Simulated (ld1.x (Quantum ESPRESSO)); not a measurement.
# Os: generating and testing a PAW potential, part 2 of 2

Do these settings give a usable potential? It is generated, then checked for transferability, scattering, ghosts and hardness.

ld1.x (Quantum ESPRESSO) 7.5; PBE, scalar-relativistic. The steps go on from the part before.

## Step 3: Transferability test

Input file Os.test.in:

```
 &input
   title='Os', zed=76., rel=1, dft='PBE', iswitch=2,
   config='[Xe] 4f14 5d6 6s2 6p0'
 /
 &test
   file_pseudo='Os.UPF', nconf=8,
   configts(1)='4f14 5s2 5p6 5d6 6s2 6p0',
   configts(2)='4f14 5s2 5p6 5d6 6s1 6p0',
   configts(3)='4f14 5s2 5p6 5d6 6s0 6p0',
   configts(4)='4f14 5s2 5p6 5d5 6s0 6p0',
   configts(5)='4f14 5s2 5p6 5d6 6s0 6p1',
   configts(6)='4f14 5s2 5p6 5d6 6s0 6p2',
   configts(7)='4f14 5s2 5p6 5d7 6s1 6p0',
   configts(8)='4f14 5s2 5p6 5d7 6s0 6p0'
 /
```

Command:

```bash
ld1.x < Os.test.in > Os.test.out
```

Os.test.out, the pseudopotential blocks:

```text
     ---------------------- Testing the pseudopotential ----------------------

     Os
     scalar relativistic calculation

     atomic number is 76.00   valence charge is 30.00
     dft =SLA  PW   PBX  PBC   lsd =0 sic =0 latt =0  beta=0.20 tr2=1.0E-14
     mesh =1275 r(mesh) =  98.91557 xmin = -7.00 dx = 0.01250

     n l     nl             e AE (Ry)        e PS (Ry)    De AE-PS (Ry)
     4 3     4F   1(14.00)       -3.82038       -3.82022       -0.00015
     1 0     5S   1( 2.00)       -6.72891       -6.72883       -0.00007
     2 1     5P   1( 6.00)       -3.73661       -3.73655       -0.00006
     3 2     5D   1( 6.00)       -0.45972       -0.45970       -0.00003
     2 0     6S   1( 2.00)       -0.45176       -0.45175       -0.00001
     3 1     6P   1( 0.00)       -0.09329       -0.09329       -0.00000

     eps = 9.4E-15  iter =  9

     Etot =  -34507.716204 Ry,  -17253.858102 Ha, -469501.397053 eV
     Etotps = -1482.712956 Ry,    -741.356478 Ha,  -20173.337470 eV

     Ekin =    1500.635636 Ry,     750.317818 Ha,   20417.187958 eV
     Encl =   -3133.019465 Ry,   -1566.509732 Ha,  -42626.901386 eV
     Ehrt =     825.991508 Ry,     412.995754 Ha,   11238.186974 eV
     Ecxc =    -676.320635 Ry,    -338.160318 Ha,   -9201.811016 eV
     (Ecc =     -34.765219 Ry,     -17.382610 Ha,    -473.004903 eV)

     ---------------------- End of pseudopotential test ----------------------

     ---------------------- Testing the pseudopotential ----------------------

     Os
     [...]
     n l     nl             e AE (Ry)        e PS (Ry)    De AE-PS (Ry)
     4 3     4F   1(14.00)       -4.41068       -4.40929       -0.00138
     1 0     5S   1( 2.00)       -7.32049       -7.31982       -0.00067
     2 1     5P   1( 6.00)       -4.33036       -4.32998       -0.00038
     3 2     5D   1( 6.00)       -1.03916       -1.03898       -0.00017
     2 0     6S   1( 1.00)       -0.96585       -0.96588        0.00002
     3 1     6P   1( 0.00)       -0.52175       -0.52217        0.00042

     eps = 5.1E-15  iter = 18

     Etot =  -34507.012330 Ry,  -17253.506165 Ha, -469491.820349 eV
     Etotps = -1482.008805 Ry,    -741.004403 Ha,  -20163.757009 eV
     dEtot_ae =       0.703875 Ry
     dEtot_ps =       0.704151 Ry,   Delta E=      -0.000276 Ry

     [...]
     ---------------------- End of pseudopotential test ----------------------

     ---------------------- Testing the pseudopotential ----------------------

     Os
     [...]
     n l     nl             e AE (Ry)        e PS (Ry)    De AE-PS (Ry)
     4 3     4F   1(14.00)       -5.08019       -5.07822       -0.00197
     1 0     5S   1( 2.00)       -7.98976       -7.98875       -0.00102
     2 1     5P   1( 6.00)       -5.00008       -4.99948       -0.00060
     3 2     5D   1( 6.00)       -1.68483       -1.68454       -0.00029
     2 0     6S   1( 0.00)       -1.52855       -1.52857        0.00002
     3 1     6P   1( 0.00)       -1.01023       -1.01283        0.00260

     eps = 2.1E-15  iter = 15

     Etot =  -34505.769134 Ry,  -17252.884567 Ha, -469474.905810 eV
     Etotps = -1480.765165 Ry,    -740.382582 Ha,  -20146.836419 eV
     dEtot_ae =       1.947070 Ry
     dEtot_ps =       1.947791 Ry,   Delta E=      -0.000721 Ry

     [...]
     ---------------------- End of pseudopotential test ----------------------

     ---------------------- Testing the pseudopotential ----------------------

     Os
     [...]
     n l     nl             e AE (Ry)        e PS (Ry)    De AE-PS (Ry)
     4 3     4F   1(14.00)       -6.08946       -6.09819        0.00874  !
     1 0     5S   1( 2.00)       -8.98368       -8.98786        0.00417
     2 1     5P   1( 6.00)       -5.97399       -5.97642        0.00243
     3 2     5D   1( 5.00)       -2.57129       -2.57297        0.00168
     2 0     6S   1( 0.00)       -2.23706       -2.23731        0.00024
     3 1     6P   1( 0.00)       -1.62213       -1.63865        0.01652  !

     eps = 5.7E-15  iter = 12

     Etot =  -34503.648948 Ry,  -17251.824474 Ha, -469446.059215 eV
     Etotps = -1478.644096 Ry,    -739.322048 Ha,  -20117.977807 eV
     dEtot_ae =       4.067256 Ry
     dEtot_ps =       4.068860 Ry,   Delta E=      -0.001604 Ry

     [...]
     ---------------------- End of pseudopotential test ----------------------

     ---------------------- Testing the pseudopotential ----------------------

     Os
     [...]
     n l     nl             e AE (Ry)        e PS (Ry)    De AE-PS (Ry)
     4 3     4F   1(14.00)       -4.52776       -4.51545       -0.01231  !
     1 0     5S   1( 2.00)       -7.43801       -7.42976       -0.00825  !
     2 1     5P   1( 6.00)       -4.44763       -4.44028       -0.00734  !
     3 2     5D   1( 6.00)       -1.14365       -1.13930       -0.00435
     2 0     6S   1( 0.00)       -1.03971       -1.03785       -0.00186
     3 1     6P   1( 1.00)       -0.58007       -0.58023        0.00016

     eps = 7.6E-15  iter = 17

     Etot =  -34506.560705 Ry,  -17253.280353 Ha, -469485.675687 eV
     Etotps = -1481.558192 Ry,    -740.779096 Ha,  -20157.626107 eV
     dEtot_ae =       1.155499 Ry
     dEtot_ps =       1.154764 Ry,   Delta E=       0.000735 Ry

     [...]
     ---------------------- End of pseudopotential test ----------------------

     ---------------------- Testing the pseudopotential ----------------------

     Os
     [...]
     n l     nl             e AE (Ry)        e PS (Ry)    De AE-PS (Ry)
     4 3     4F   1(14.00)       -4.06764       -4.05319       -0.01445  !
     1 0     5S   1( 2.00)       -6.97782       -6.96866       -0.00916  !
     2 1     5P   1( 6.00)       -3.98647       -3.97833       -0.00815  !
     3 2     5D   1( 6.00)       -0.68651       -0.68181       -0.00470
     2 0     6S   1( 0.00)       -0.61347       -0.61162       -0.00186
     3 1     6P   1( 2.00)       -0.20604       -0.20564       -0.00040

     eps = 4.0E-15  iter = 20

     Etot =  -34506.947840 Ry,  -17253.473920 Ha, -469490.942921 eV
     Etotps = -1481.945257 Ry,    -740.972628 Ha,  -20162.892385 eV
     dEtot_ae =       0.768365 Ry
     dEtot_ps =       0.767700 Ry,   Delta E=       0.000665 Ry

     [...]
     ---------------------- End of pseudopotential test ----------------------

     ---------------------- Testing the pseudopotential ----------------------

     Os
     [...]
     n l     nl             e AE (Ry)        e PS (Ry)    De AE-PS (Ry)
     4 3     4F   1(14.00)       -3.64126       -3.63631       -0.00495
     1 0     5S   1( 2.00)       -6.55523       -6.55305       -0.00218
     2 1     5P   1( 6.00)       -3.57437       -3.57329       -0.00108
     3 2     5D   1( 7.00)       -0.34575       -0.34545       -0.00030
     2 0     6S   1( 1.00)       -0.39912       -0.39937        0.00024
     3 1     6P   1( 0.00)       -0.07264       -0.07288        0.00024

     eps = 9.9E-15  iter = 18

     Etot =  -34507.692899 Ry,  -17253.846450 Ha, -469501.079967 eV
     Etotps = -1482.689020 Ry,    -741.344510 Ha,  -20173.011809 eV
     dEtot_ae =       0.023305 Ry
     dEtot_ps =       0.023936 Ry,   Delta E=      -0.000630 Ry

     [...]
     ---------------------- End of pseudopotential test ----------------------

     ---------------------- Testing the pseudopotential ----------------------

     Os
     [...]
     n l     nl             e AE (Ry)        e PS (Ry)    De AE-PS (Ry)
     4 3     4F   1(14.00)       -4.20078       -4.19380       -0.00699  !
     1 0     5S   1( 2.00)       -7.11724       -7.11408       -0.00317
     2 1     5P   1( 6.00)       -4.14019       -4.13851       -0.00168
     3 2     5D   1( 7.00)       -0.89997       -0.89938       -0.00058
     2 0     6S   1( 0.00)       -0.89341       -0.89369        0.00028
     3 1     6P   1( 0.00)       -0.47819       -0.47800       -0.00019

     eps = 9.9E-15  iter = 19

     Etot =  -34507.051868 Ry,  -17253.525934 Ha, -469492.358302 eV
     Etotps = -1482.047470 Ry,    -741.023735 Ha,  -20164.283076 eV
     dEtot_ae =       0.664336 Ry
     dEtot_ps =       0.665486 Ry,   Delta E=      -0.001150 Ry

     [...]
     ---------------------- End of pseudopotential test ----------------------
```

Excitation and ionisation energies from 4f14 5s2 5p6 5d6 6s2 6p0, with the error of the potential.

```csv
valence configuration,charge,ΔE all-electron (eV),error AE − PS (meV)
4f14 5s2 5p6 5d6 6s1 6p0,+1,9.577,-3.8
4f14 5s2 5p6 5d6 6s0 6p0,+2,26.491,-9.8
4f14 5s2 5p6 5d5 6s0 6p0,+3,55.338,-22
4f14 5s2 5p6 5d6 6s0 6p1,+1,15.721,+10
4f14 5s2 5p6 5d6 6s0 6p2,0,10.454,+9.0
4f14 5s2 5p6 5d7 6s1 6p0,0,0.317,-8.6
4f14 5s2 5p6 5d7 6s0 6p0,+1,9.039,-16
```

## Step 4: Scattering by logarithmic derivatives

Taken from the files of the generation run. The phase is arctan(r·u′/u) with u = r·R, unwrapped, with energies in Ry. A pole is an energy at which the radial function vanishes at the test radius. The pseudo phase is shifted by a multiple of π to meet the all-electron one at the reference energy. Levels narrower than the energy grid can be missing from the poles. Left out: p, where the overlap operator is not positive , so their phases aren't trusted. The last column is the largest difference on the grid between −1 and +1 Ry.

| channel | radius (bohr) | reference (Ry) | poles AE | poles PS | window around the reference with phases within 0.05 rad (Ry) | largest difference near zero (rad) |
| --- | --- | --- | --- | --- | --- | --- |
| s | 2.20 | -0.45 | -6.65, 4.37 | -6.65, 4.41 | the whole range | 0.001 |
| d | 2.20 | -0.46 | 0.62 | 0.62 | the whole range | 0.000 |
| f | 2.20 | -3.82 | -3.82 | -3.82 | the whole range | 0.000 |

Phases (rad) along the scan:

```csv
E (Ry),s AE,s PS,f AE,f PS
-9.00,1.395,1.395,1.428,1.428
-8.52,1.386,1.386,1.424,1.424
-8.04,1.374,1.374,1.421,1.421
-7.56,1.352,1.352,1.416,1.417
-7.08,1.278,1.278,1.412,1.412
-6.60,-1.620,-1.620,1.407,1.407
-6.12,-1.731,-1.731,1.402,1.402
-5.64,-1.760,-1.760,1.396,1.396
-5.16,-1.780,-1.779,1.389,1.389
-4.68,-1.798,-1.798,1.380,1.381
-4.20,-1.818,-1.818,1.368,1.368
-3.72,-1.841,-1.841,-1.749,-1.749
-3.24,-1.870,-1.869,-1.781,-1.780
-2.76,-1.906,-1.906,-1.795,-1.795
-2.28,-1.955,-1.955,-1.810,-1.810
-1.80,-2.026,-2.026,-1.828,-1.828
-1.32,-2.136,-2.136,-1.849,-1.849
-0.84,-2.328,-2.328,-1.877,-1.877
-0.36,-2.701,-2.701,-1.912,-1.912
0.12,-3.344,-3.343,-1.962,-1.962
0.60,-3.929,-3.929,-2.036,-2.036
1.08,-4.245,-4.244,-2.158,-2.158
1.56,-4.412,-4.411,-2.389,-2.389
2.04,-4.511,-4.510,-2.886,-2.883
2.52,-4.577,-4.575,-3.664,-3.659
3.00,-4.624,-4.623,-4.175,-4.170
3.48,-4.660,-4.659,-4.414,-4.410
3.96,-4.690,-4.689,-4.542,-4.538
4.44,-4.716,-4.714,-4.622,-4.618
4.92,-4.739,-4.736,-4.680,-4.675
```

## Step 5: Cutoff and ghost test in a Bessel basis

A separate test, outside the generator: the pseudo-atom's Hamiltonian at the reference potential is diagonalised in spherical Bessel functions j_l(qr) that vanish at 20 bohr, with q² up to the cutoff.

No cutoffs are read. The overlap operator is not positive in p (lowest eigenvalue -2.032), so the test is not defined there. The ghost test is not conclusive.

## Step 6: Summary of results

What follows sums up all 2 parts.

```
                                                quantity                                  value
                                                 cutoffs                         not determined
                                            bound ghosts                         not determined
                            largest test error (AE − PS)  -22 meV, for 4f14 5s2 5p6 5d5 6s0 6p0
largest phase difference near zero energy, channels read                              0.001 rad
         lowest eigenvalue of the overlap (Bessel basis)                             -2.032 (p)
               density cutoff estimated by the generator                                 940 Ry
```

The overlap operator is not positive definite in p, so a plane-wave run would break down once the basis is large enough. By total energies transferability is good: the largest error is 22 meV on 55.3 eV, for 4f14 5s2 5p6 5d5 6s0 6p0. No cutoffs are read. Ghosts could not be judged. Near zero energy the phases of the channels with partial waves that could be evaluated agree within 0.001 rad.

Time and hardware: the run behind this took 3 s of wall time on one thread of Arm Neoverse V1. The machine was shared, so the time is rough.
